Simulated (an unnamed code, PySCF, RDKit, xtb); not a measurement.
# Isomers of SnBr3Cl, a sample narrowed down, part 2 of 2

A sample of isomers of SnBr3Cl is drawn. Aim: find which of them has the lowest free energy at 298.15 K, then its properties. The sample is small against all isomers, and the most stable one of this formula need not be in it.

xtb, the unnamed code and PySCF; isolated molecules.

### 13 Density, orbitals and dipole (PBE0/def2-SVPD)

The input, input.yaml:

```yaml
crystal:
  periodic: [false, false, false]
  atoms:
    - {symbol: Br, position_ang: [-0.269272, -3.527256, -0.077524]}
    - {symbol: Br, position_ang: [1.354018, 0.148332, -0.406873]}
    - {symbol: Br, position_ang: [0.111599, -1.192223, 3.186831]}
    - {symbol: Cl, position_ang: [-2.433813, -0.320115, 0.370499]}
    - {symbol: Sn, position_ang: [-0.325205, -1.216035, 0.765286]}
basis:
  gaussian: {orbitals: def2-SVPD}
hamiltonian: {xc: {name: PBE0}}
output: {forces: true, orbitals: {seedname: orbitals}}
```

On the command line:

```console
dft run input.yaml --threads 2 --pin off --max-ram 6090MiB --events-out events.jsonl --progress --plain --runs-dir runs
```

Log (excerpt; [...] marks lines left out):

```text
Warning: RAYON_NUM_THREADS=2 ignored (pool sized by the plan → 2); use --threads N
Functional definition: PBE0
  name "PBE0"
[...]
1850 factors; integrals over basis functions are off by at most 1.7e-4 eV
[...]
mean field -228440.91026150 eV, -8395.0486092996 hartree, gradient 2.7e-5 eV, S^2 0.000000; 0 other end points of the search recorded, 0 dependent functions left out
[...]
reference -228440.91030886 eV, -8395.0486110401 hartree; 72, 72 occupied and 110, 110 virtual orbitals, 1850 factors
Total energy: -228440.91030886 eV, -8395.0486110401 hartree
Atom 0 at    -0.269272    -3.527256    -0.077524 Å, force    -0.005237    -0.070832    -0.028233 eV/Å
Atom 1 at     1.354018     0.148332    -0.406873 Å, force     0.046544     0.046524    -0.038669 eV/Å
Atom 2 at     0.111599    -1.192223     3.186831 Å, force     0.006928     0.003779     0.075920 eV/Å
Atom 3 at    -2.433813    -0.320115     0.370499 Å, force    -0.150521     0.063973    -0.028175 eV/Å
Atom 4 at    -0.325205    -1.216035     0.765286 Å, force     0.102285    -0.043443     0.019157 eV/Å
Dipole moment:     0.111464    -0.047317     0.020885 e Å
```

Run time: 11 s. Hardware: 2 threads of Intel Xeon 6975P-C (Granite Rapids), shared host; peak memory 0.78 GiB.

### 14 Electronic excitations (TD-CAM-B3LYP/def2-SVPD)

An in-house driver calls PySCF's response routines at TD-CAM-B3LYP/def2-SVPD; it has no typed input.

Log:

```text
coarse grid: 36344 points
cycle   1  E = -8394.6678454339  dE = -2.426e+01  |g| = 2.775e+00  |ddm| = 8.414e+00
cycle   2  E = -8394.1435046582  dE =  5.243e-01  |g| = 3.209e+00  |ddm| = 7.382e+00
cycle   3  E = -8396.4443636150  dE = -2.301e+00  |g| = 1.087e-01  |ddm| = 3.047e+00
cycle   4  E = -8396.4480525588  dE = -3.689e-03  |g| = 4.734e-02  |ddm| = 2.267e-01
cycle   5  E = -8396.4485870885  dE = -5.345e-04  |g| = 1.476e-02  |ddm| = 8.497e-02
cycle   6  E = -8396.4486511818  dE = -6.409e-05  |g| = 4.430e-03  |ddm| = 2.584e-02
cycle   7  E = -8396.4486561286  dE = -4.947e-06  |g| = 7.889e-04  |ddm| = 6.712e-03
final grid: 65016 points
cycle   8  E = -8396.4486449557  dE = -1.990e-07  |g| = 7.927e-04  |ddm| = 2.574e-03
cycle   9  E = -8396.4486449227  dE =  3.295e-08  |g| = 8.977e-04  |ddm| = 2.195e-03
cycle  10  E = -8396.4486451203  dE = -1.975e-07  |g| = 3.356e-05  |ddm| = 1.152e-03
cycle  11  E = -8396.4486451214  dE = -1.106e-09  |g| = 1.998e-05  |ddm| = 1.251e-04
cycle  12  E = -8396.4486451216  dE = -2.346e-10  |g| = 3.583e-06  |ddm| = 6.070e-05
converged SCF energy = -8396.4486451216

Static polarisability (au): isotropic 119.599, principal 112.304 123.242 123.251

Singlet excitations
state   eV       nm        f      main configurations
  1   4.2952    288.7   0.00000   H->L 0.97
  2   4.4132    280.9   0.00485   H-1->L 0.94
  3   4.4132    280.9   0.00484   H-2->L 0.94
  4   4.7719    259.8   0.03209   H-3->L 0.86
  5   4.7720    259.8   0.03210   H-4->L 0.86
  6   4.8063    258.0   0.04732   H-5->L 0.94
  7   5.2503    236.1   0.05185   H-6->L 0.47, H-7->L 0.39
  8   5.2503    236.1   0.05184   H-7->L 0.47, H-6->L 0.39

Triplet excitations (Tamm-Dancoff, eV): 3.9340 4.0281 4.0282
```

The roots found:

```
excited state  energy (eV)  strength
            1        4.295    0.0000
            2        4.413    0.0049
            3        4.413    0.0048
            4        4.772    0.0321
            5        4.772    0.0321
            6        4.806    0.0473
            7        5.250    0.0519
            8        5.250    0.0518
```

### 15 The cation at the same geometry (PBE0/def2-SVPD)

Edit input.yaml of step 13 so:

```diff
@@ -9,4 +9,9 @@
 basis:
-  gaussian: {orbitals: def2-SVPD}
-hamiltonian: {xc: {name: PBE0}}
-output: {forces: true, orbitals: {seedname: orbitals}}
+  gaussian:
+    orbitals: def2-SVPD
+total_charge: 1
+magnetization:
+  spin_polarized: true
+  initial_magnetization: 1
+hamiltonian:
+  xc: {name: PBE0}
```

On the command line:

```console
dft run input.yaml --threads 2 --pin off --max-ram 6090MiB --events-out events.jsonl --progress --plain --runs-dir runs
```

Log (excerpt; [...] marks lines left out):

```text
Warning: RAYON_NUM_THREADS=2 ignored (pool sized by the plan → 2); use --threads N
[... 2 set-up lines as earlier in the session ...]
[...]
1850 factors; integrals over basis functions are off by at most 1.7e-4 eV
[...]
mean field -228430.11764214 eV, -8394.6519878538 hartree, gradient 1.3e-6 eV, S^2 0.754862; 11 other end points of the search recorded, 0 dependent functions left out
reference -228430.11770630 eV, -8394.6519902115 hartree; 72, 71 occupied and 110, 111 virtual orbitals, 1850 factors
Total energy: -228430.11770630 eV, -8394.6519902115 hartree
```

Run time: 2.8 min. Hardware: 2 threads of Intel Xeon 6975P-C (Granite Rapids), shared host; peak memory 1.5 GiB.

Difference from the parent: 10.79 eV.

### 16 The anion at the same geometry (PBE0/def2-SVPD)

Edit input.yaml of step 15 so:

```diff
@@ -11,3 +11,3 @@
     orbitals: def2-SVPD
-total_charge: 1
+total_charge: -1
 magnetization:
@@ -17 +17,3 @@
   xc: {name: PBE0}
+scf:
+  lower_state_search: off
```

On the command line:

```console
dft run input.yaml --threads 2 --pin off --max-ram 6090MiB --events-out events.jsonl --progress --plain --runs-dir runs
```

Log (excerpt; [...] marks lines left out):

```text
Warning: RAYON_NUM_THREADS=2 ignored (pool sized by the plan → 2); use --threads N
[... 2 set-up lines as earlier in the session ...]
[...]
1850 factors; integrals over basis functions are off by at most 1.7e-4 eV
[...]
mean field -228443.07245979 eV, -8395.1280686214 hartree, gradient 7.2e-6 eV, S^2 0.752203; 0 other end points of the search recorded, 0 dependent functions left out
reference -228443.07249535 eV, -8395.1280699282 hartree; 73, 72 occupied and 109, 110 virtual orbitals, 1850 factors
Total energy: -228443.07249535 eV, -8395.1280699282 hartree
Checks for a lower state left out: stability, starts, cluster_reference, orbital_swaps, neighbouring_geometries, increment
```

Wall time 7.5 s (2 threads of Intel Xeon 6975P-C (Granite Rapids), shared host); peak memory 0.86 GiB.

Parent less the species with the added electron: 2.16 eV.

### 17 The triplet at the same geometry (PBE0/def2-SVPD)

Edit input.yaml of step 16 so:

```diff
@@ -9,11 +9,4 @@
 basis:
-  gaussian:
-    orbitals: def2-SVPD
-total_charge: -1
-magnetization:
-  spin_polarized: true
-  initial_magnetization: 1
-hamiltonian:
-  xc: {name: PBE0}
-scf:
-  lower_state_search: off
+  gaussian: {orbitals: def2-SVPD}
+magnetization: {spin_polarized: true, initial_magnetization: 2}
+hamiltonian: {xc: pbe0}
```

On the command line:

```console
dft run input.yaml --threads 2 --pin off --max-ram 6090MiB --events-out events.jsonl --progress --plain --runs-dir runs
```

Log (excerpt; [...] marks lines left out):

```text
Warning: RAYON_NUM_THREADS=2 ignored (pool sized by the plan → 2); use --threads N
[... 2 set-up lines as earlier in the session ...]
[...]
1850 factors; integrals over basis functions are off by at most 1.7e-4 eV
[...]
mean field -228437.04184391 eV, -8394.9064475753 hartree, gradient 8.4e-6 eV, S^2 2.006395; 9 other end points of the search recorded, 0 dependent functions left out
reference -228437.04188679 eV, -8394.9064491513 hartree; 73, 71 occupied and 109, 111 virtual orbitals, 1850 factors
Total energy: -228437.04188679 eV, -8394.9064491513 hartree
```

Wall time 2.7 min (2 threads of Intel Xeon 6975P-C (Granite Rapids), shared host); peak memory 1.5 GiB.

It lies 3.87 eV above the singlet.

### 18 Results

This closing draws on all 2 parts.

```
                                           quantity                                                                                                               value
                             lowest structure found                                                                                   [Cl][Sn]([Br])([Br])[Br], singlet
                                      next finalist                                                        [Cl][Sn]([Br])([Br])[Br], triplet, 64.3 kcal/mol higher in G
          share at equilibrium, among the finalists                                                                                                             100.0 %
                                             funnel  2 starts, 1 minima at GFN2-xTB from these starts (2 with those found later), 2 screening runs, 2 relaxed, 2 ranked
                     dipole moment (PBE0/def2-SVPD)                                                                                                              0.59 D
                       HOMO energy (PBE0/def2-SVPD)                                                                                                            -9.03 eV
                       LUMO energy (PBE0/def2-SVPD)                                                                                                            -3.77 eV
                     HOMO–LUMO gap (PBE0/def2-SVPD)                                                                                                             5.25 eV
         lowest excitation (TD-CAM-B3LYP/def2-SVPD)                                                                                                 4.30 eV (f = 0.000)
lowest triplet excitation, same level, Tamm-Dancoff                                                                                                             3.93 eV
                         vertical ionisation energy                                                                                                            10.79 eV
                         vertical electron affinity                                                                                                             2.16 eV
                      vertical triplet less singlet                                                                                                            +3.87 eV
```

What this shows: `[Cl][Sn]([Br])([Br])[Br]` comes out lowest. The margin of 64.3 kcal/mol over the next finalist is beyond the usual error of the last level; it says nothing of structures that weren't ranked. All structures in one piece share one bonding pattern, so no isomers were compared. Spin-orbit coupling, which matters for elements this heavy, is left out. Lowest found is not proven lowest: the search is finite, and each finalist counts with one conformer. Only 1 drawn pattern was tried, so whole families of isomers are missing, and the result ranks this sample alone. The lowest isomer need not be the one that is made and kept in a bottle, which depends on barriers.
